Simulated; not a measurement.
# Ga on Al(111): molecular dynamics, part 3 of 3

Aim: see how the atoms of the slab or sheet move when hot. The start is relaxed first. Runs: 140 steps of 3 fs under a Langevin thermostat at 500 K; 230 steps of 3 fs under a Nosé-Hoover thermostat at 750 K. The slab cell is 2×2, 3 layers thick, and the adsorbate is set down on it by hand.

DFT LDA, plane waves, PAW, scalar-relativistic, no spin polarisation. The steps go on from the part before.

### Step 11. Frames from the trajectory

Extended XYZ, with forces in eV/Å:

```xyz
13
Lattice="5.728 0.000 0.000 2.864 4.960 0.000 0.000 0.000 17.677" Properties=species:S:1:pos:R:3:forces:R:3 pbc="T T T" time_fs=87.0 T=801 dE=0.0056
Al    1.432    0.827    1.000   -0.153   -0.156   -0.077
Al    4.296    0.827    1.000    0.071    0.079   -0.456
Al    2.864    3.307    1.000    0.085    0.269   -0.559
Al    5.728    3.307    1.000    0.006    0.129   -0.028
Al    0.018    1.547    3.584    0.280    0.433    0.122
Al    2.846    1.758    3.120    0.028   -0.334    1.175
Al    1.518    4.251    3.109   -0.562   -0.481    1.088
Al    4.339    4.117    3.400    0.327    0.003    0.423
Al    0.209   -0.188    6.261    0.036    0.514   -0.515
Al    2.822    0.393    5.646   -0.136   -0.358   -0.414
Al    1.305    2.789    5.807    0.418   -0.509   -0.668
Al    4.357    2.408    5.764   -0.124    0.114   -0.370
Ga    5.531    3.705    7.648   -0.275    0.300    0.280
13
Lattice="5.728 0.000 0.000 2.864 4.960 0.000 0.000 0.000 17.677" Properties=species:S:1:pos:R:3:forces:R:3 pbc="T T T" time_fs=174.0 T=609 dE=0.4351
Al    1.432    0.827    1.000   -0.193   -0.194   -0.307
Al    4.296    0.827    1.000   -0.384   -0.295   -0.746
Al    2.864    3.307    1.000   -0.066   -0.021   -0.171
Al    5.728    3.307    1.000   -0.254    0.037   -0.664
Al   -0.372    1.608    3.125    0.932   -0.227    1.372
Al    2.679    1.534    3.169   -0.318    0.057    0.913
Al    1.018    3.975    3.288    1.024   -0.004    0.420
Al    4.093    3.994    3.279   -0.425    0.486    0.638
Al    0.272    0.218    5.668    0.079   -0.280   -0.223
Al    3.288   -0.187    5.689    0.051    1.297   -0.869
Al    1.757    2.462    5.660    0.031    0.054   -0.099
Al    4.521    2.691    5.790   -0.224   -0.614   -0.485
Ga    5.460    4.045    7.911   -0.253   -0.296    0.220
13
Lattice="5.728 0.000 0.000 2.864 4.960 0.000 0.000 0.000 17.677" Properties=species:S:1:pos:R:3:forces:R:3 pbc="T T T" time_fs=258.0 T=1271 dE=0.1475
Al    1.432    0.827    1.000   -0.018   -0.087    0.108
Al    4.296    0.827    1.000    0.127   -0.233    0.328
Al    2.864    3.307    1.000    0.078    0.082   -0.047
Al    5.728    3.307    1.000    0.108    0.141    0.104
Al    0.075    1.623    3.287   -0.399   -0.320   -0.197
Al    2.729    1.464    3.728    0.379    0.663   -1.074
Al    1.606    3.885    3.274   -0.496    0.726    0.334
Al    4.321    4.089    3.253    0.195   -0.216   -0.107
Al    0.497    0.082    5.723   -0.233    0.022    0.003
Al    3.332    0.231    5.708    0.688   -0.695    0.572
Al    1.779    2.513    6.175    0.049    0.308   -0.374
Al    4.702    2.595    5.472   -0.236   -0.042    0.951
Ga    5.262    4.337    7.966   -0.241   -0.350   -0.602
13
Lattice="5.728 0.000 0.000 2.864 4.960 0.000 0.000 0.000 17.677" Properties=species:S:1:pos:R:3:forces:R:3 pbc="T T T" time_fs=345.0 T=1253 dE=0.2910
Al    1.432    0.827    1.000    0.119   -0.084    0.623
Al    4.296    0.827    1.000    0.041    0.119    0.679
Al    2.864    3.307    1.000    0.052    0.014    0.747
Al    5.728    3.307    1.000   -0.074    0.015    0.758
Al    0.494    1.693    3.489    0.118    0.788   -0.504
Al    3.409    2.112    3.590   -0.235   -0.609   -0.589
Al    1.868    4.417    3.667   -0.264   -0.510   -1.309
Al    4.824    4.358    3.776    0.533   -0.043   -1.008
Al    0.418   -0.006    5.817    0.231    0.392    0.645
Al    3.553    0.310    5.881   -0.576   -0.095    0.116
Al    1.811    2.646    6.068    0.240   -0.211   -0.101
Al    4.882    2.489    6.183   -0.191   -0.228   -0.707
Ga    4.918    4.387    7.724    0.006    0.451    0.648
13
Lattice="5.728 0.000 0.000 2.864 4.960 0.000 0.000 0.000 17.677" Properties=species:S:1:pos:R:3:forces:R:3 pbc="T T T" time_fs=432.0 T=568 dE=0.4634
Al    1.432    0.827    1.000   -0.144    0.286   -0.697
Al    4.296    0.827    1.000   -0.251   -0.026   -0.849
Al    2.864    3.307    1.000    0.240   -0.014   -0.229
Al    5.728    3.307    1.000    0.035   -0.016   -0.507
Al    0.722    2.247    3.467    0.719   -0.095    0.196
Al    3.783    2.000    3.296   -1.292    0.352    0.278
Al    2.260    4.706    3.178   -0.031   -0.734    1.139
Al    4.903    4.584    3.070    0.503   -0.028    1.607
Al    0.394    0.312    5.764    0.614    0.286   -0.395
Al    3.583   -0.082    5.628   -0.670    0.470   -0.197
Al    2.237    2.660    5.807   -0.421   -0.476   -0.257
Al    4.794    2.726    5.526    0.528    0.096    0.836
Ga    4.634    4.496    7.959    0.171   -0.102   -0.925
13
Lattice="5.728 0.000 0.000 2.864 4.960 0.000 0.000 0.000 17.677" Properties=species:S:1:pos:R:3:forces:R:3 pbc="T T T" time_fs=516.0 T=819 dE=0.0200
Al    1.432    0.827    1.000    0.147   -0.268   -0.313
Al    4.296    0.827    1.000    0.057    0.007   -0.242
Al    2.864    3.307    1.000   -0.019   -0.054   -0.550
Al    5.728    3.307    1.000   -0.154    0.283   -0.769
Al    0.707    2.135    3.151    0.241   -0.543    1.245
Al    3.526    2.097    3.291    0.295   -0.226    0.815
Al    2.340    4.556    3.239   -0.123    0.289    0.743
Al    5.248    4.446    3.416   -0.443    0.548    0.398
Al    0.851    0.521    5.503   -0.624   -0.193   -0.411
Al    3.694    0.548    5.773    0.072   -0.778   -0.160
Al    2.206    2.755    5.869    0.034    0.835   -0.231
Al    5.056    2.847    5.821    0.274    0.015   -0.644
Ga    4.479    4.518    7.703    0.242    0.085    0.120
13
Lattice="5.728 0.000 0.000 2.864 4.960 0.000 0.000 0.000 17.677" Properties=species:S:1:pos:R:3:forces:R:3 pbc="T T T" time_fs=603.0 T=601 dE=0.2525
Al    1.432    0.827    1.000    0.208   -0.296   -0.349
Al    4.296    0.827    1.000   -0.107   -0.036    0.488
Al    2.864    3.307    1.000    0.014   -0.066    0.364
Al    5.728    3.307    1.000   -0.010    0.187    0.147
Al    0.975    2.039    3.239   -1.198   -0.174    0.049
Al    3.595    2.075    3.632    0.819    0.037   -0.202
Al    2.020    4.338    3.495    0.523    1.188   -0.118
Al    5.054    4.664    3.436   -0.179   -0.591   -0.126
Al    0.690    0.713    5.612   -0.124    0.097   -0.576
Al    3.532    0.619    6.189    0.551    0.531   -0.631
Al    2.435    3.336    6.055    0.297   -0.516    0.105
Al    5.482    3.026    5.653   -0.646    0.172   -0.128
Ga    4.553    4.519    7.500   -0.147   -0.534    0.975
13
Lattice="5.728 0.000 0.000 2.864 4.960 0.000 0.000 0.000 17.677" Properties=species:S:1:pos:R:3:forces:R:3 pbc="T T T" time_fs=690.0 T=717 dE=0.2987
Al    1.432    0.827    1.000   -0.176    0.450   -0.756
Al    4.296    0.827    1.000   -0.184    0.044    0.131
Al    2.864    3.307    1.000    0.082    0.151    0.178
Al    5.728    3.307    1.000   -0.019   -0.014   -0.471
Al    0.718    2.352    3.380    0.333   -0.282    0.077
Al    3.540    2.298    3.447   -0.150   -0.281    0.216
Al    2.179    4.849    3.476    0.024   -0.390    0.075
Al    4.889    4.648    3.073    0.441    0.300    0.980
Al    0.796    0.875    5.782    0.311    0.440   -0.240
Al    3.949    0.595    5.771   -0.628    0.613    0.350
Al    2.530    3.228    6.046   -0.260   -0.251   -0.456
Al    5.150    3.518    5.430    0.181   -0.892    0.439
Ga    4.620    4.359    7.887    0.044    0.112   -0.524
```

On run 2: Against a set 750 K the second half averages 745 K with a spread of 191 K (in equilibrium 9 atoms would scatter by about 204 K, over a far longer run). The conserved energy strays from its start by at most 0.38 meV/atom, 0.5 % of the mean kinetic energy, so a step of 3 fs is short enough over this time. The atom that moves most swings out by 1.52 Å (the median distance to the nearest neighbour, bonds to H left out, is 2.64 Å), and none ends a neighbour distance from its start.

### Step 12. Results

What follows sums up all 3 parts.

| quantity | value |
| --- | --- |
| relaxation of the start | 11 moves, 0.635 eV lower |
| run 1: length | 140 steps of 3 fs |
| run 1: temperature, first and last step | 500 and 200 K |
| run 1: temperature, second half | mean 453 K, from 200 to 837 K |
| run 1: potential energy, second half | +45 meV/atom from this run's first step |
| run 1: mean square displacement, second half | Al 0.116, Ga 0.049 Å² |
| run 2: length | 230 steps of 3 fs |
| run 2: temperature, first and last step | 750 and 717 K |
| run 2: temperature, second half | mean 745 K, from 429 to 1253 K |
| run 2: potential energy, second half | +19 meV/atom from this run's first step |
| run 2: largest change of the conserved energy | 0.38 meV/atom |
| run 2: mean square displacement, second half | Ga 1.7, Al 0.856 Å² |

What this shows: Mean temperatures of the second halves: 453 K, 745 K. In the last run: the atom that moves most swings out by 1.52 Å (the median distance to the nearest neighbour, bonds to H left out, is 2.64 Å), and none ends a neighbour distance from its start. Averages from a run of 690 fs with 13 atoms are rough. Accuracy level and mesh were kept low to afford the steps.

Wall times with 13 atoms in the input: LDA relaxation, 86 s; LDA dynamics run (2 runs), 13 to 17 min each. They ran on one thread of Arm Neoverse V2. Launch command: `dft run input.yaml --threads 1 --pin off --max-ram 3072MiB --backend cpu --events-out ev --progress --plain --runs-dir out`. This isn't a like-for-like benchmark. The hosts were shared with other jobs. The program was a development build.
